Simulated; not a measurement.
# AlGaH (doublet): from Hartree-Fock to the top rungs, cc-pVTZ

The task here is to estimate one member of a computed series from the others.

The runs use an electronic-structure code, Gaussian basis; cc-pVTZ, core rule «outside noble gas», up to 19 orbitals frozen.

Plan: UHF; CCSD(T) on ROHF; CCSD(T) on UHF; BCCD(T) on ROHF; CCSDT(Q) on ROHF; CCSDT(Q) on UHF; CASSCF and MRCISD+Q, 7 electrons in 9 orbitals; CASSCF and NEVPT2, 7 electrons in 9 orbitals.

22 further runs of the same task are left out: 4 for a known fault of the program, 10 that didn't finish, 8 set aside as unsound or not needed. Runs told in other sessions of the task aren't counted.

## What is computed

The geometry is a PBE0/def2-TZVP stationary point (not a proven minimum) of the parent state, kept for this charge and spin. No spin-orbit coupling is included. The filled d shell of Ga may be among the frozen orbitals whatever the setting's name suggests.

3 atoms, charge 0, spin multiplicity 2.

Atoms are counted from 1 here; the program's logs count them from 0.

Bond lengths: Al1–Ga2 2.344 Å, Al1–H3 1.582 Å. Angles: Ga2–Al1–H3 180.0°.

As a file:

```xyz
3
charge 0, multiplicity 2
Al    0.0000    0.0000    0.2539
Ga    0.0000    0.0000   -2.0897
H     0.0000    0.0000    1.8358
```

The first run:

in.yaml reads:

```yaml
crystal:
  periodic: [false, false, false]
  atoms:
    - {symbol: Al, position_ang: [0.000000, 0.000000, 0.253900]}
    - {symbol: Ga, position_ang: [0.000000, 0.000000, -2.089700]}
    - {symbol: H, position_ang: [0.000000, 0.000000, 1.835800]}
basis:
  gaussian: {orbitals: cc-pVTZ}
magnetization: {spin_polarized: true, initial_magnetization: 1}
hamiltonian: {xc: hf}
output: {orbitals: {seedname: orbitals}}
```

On the command line:

```bash
$ dft run in.yaml --threads 1 --pin off --events-out ev --progress --plain --max-ram 2393MiB
```

Among the steps run: UHF; CCSD(T) on ROHF; CCSD(T) on UHF; BCCD(T) on ROHF; CCSDT(Q) on ROHF; CCSDT(Q) on UHF; CASSCF and MRCISD+Q, 7 electrons in 9 orbitals; CASSCF and NEVPT2, 7 electrons in 9 orbitals.

One of the session's tables, all rows but one given; the rest of the session is left out.

It belongs to the step «Misses and costs». 

| method | from UCCSDT(Q) (meV) |
| --- | --- |
| ROHF | +4101.0 |
| UHF | +3849.9 |
| RMP2 | ? |
| UMP2 | +1153.2 |
| RCCSD | +192.0 |
| UCCSD | +220.8 |
| RCCSD(T) | +38.2 |
| UCCSD(T) | +63.5 |
| BCCD(T) | +38.5 |
| RCCSDT | +2.3 |
| UCCSDT | +11.3 |
| RCCSDT(Q) | -6.3 |
| UCCSDT(Q) | 0 |
| CASSCF valence | +2278.9 |
| NEVPT2 valence | +655.1 |
| MRCISD valence | +142.1 |
| MRCISD+Q valence | +5.8 |

**Question.** Estimate the row for RMP2.

The run gave: from UCCSDT(Q) (meV): +988.9. In the column «from UCCSDT(Q) (meV)» it lies between NEVPT2 valence (+655.1) and UMP2 (+1153.2).

Caveats from the session: The determinant of HF (⟨S²⟩ 1.39) is far from a pure spin state, so its energy mixes those of several spin states; that is harmless only where they are near-degenerate. The determinant of CCSD(T) (⟨S²⟩ 1.39) is far from a pure spin state, so its energy mixes those of several spin states; high orders of coupled cluster remove much of that, low ones don't. The determinant of CCSDT(Q) (⟨S²⟩ 1.39) is far from a pure spin state, so its energy mixes those of several spin states; high orders of coupled cluster remove much of that, low ones don't. Restricted and unrestricted rows rest on different reference determinants; a gap between their highest levels can come from leftover correlation error, from unlike frozen cores or from another state. Warnings in the runs' records: large orbital response.

Cost: 8 timed runs behind this (inputs of 3 atoms) took 7 s to 3.3 min of wall time each (median 27 s), on one thread of Arm Neoverse V1. Of these: BCCD(T)/cc-pVTZ, 23 s; CCSD(T)/cc-pVTZ (2 runs), 31 to 60 s each; CCSDT(Q)/cc-pVTZ (2 runs), 2.1 to 3.3 min each. The times give a sense of scale, and aren't a controlled comparison. The hosts were shared, and the program was a development build.
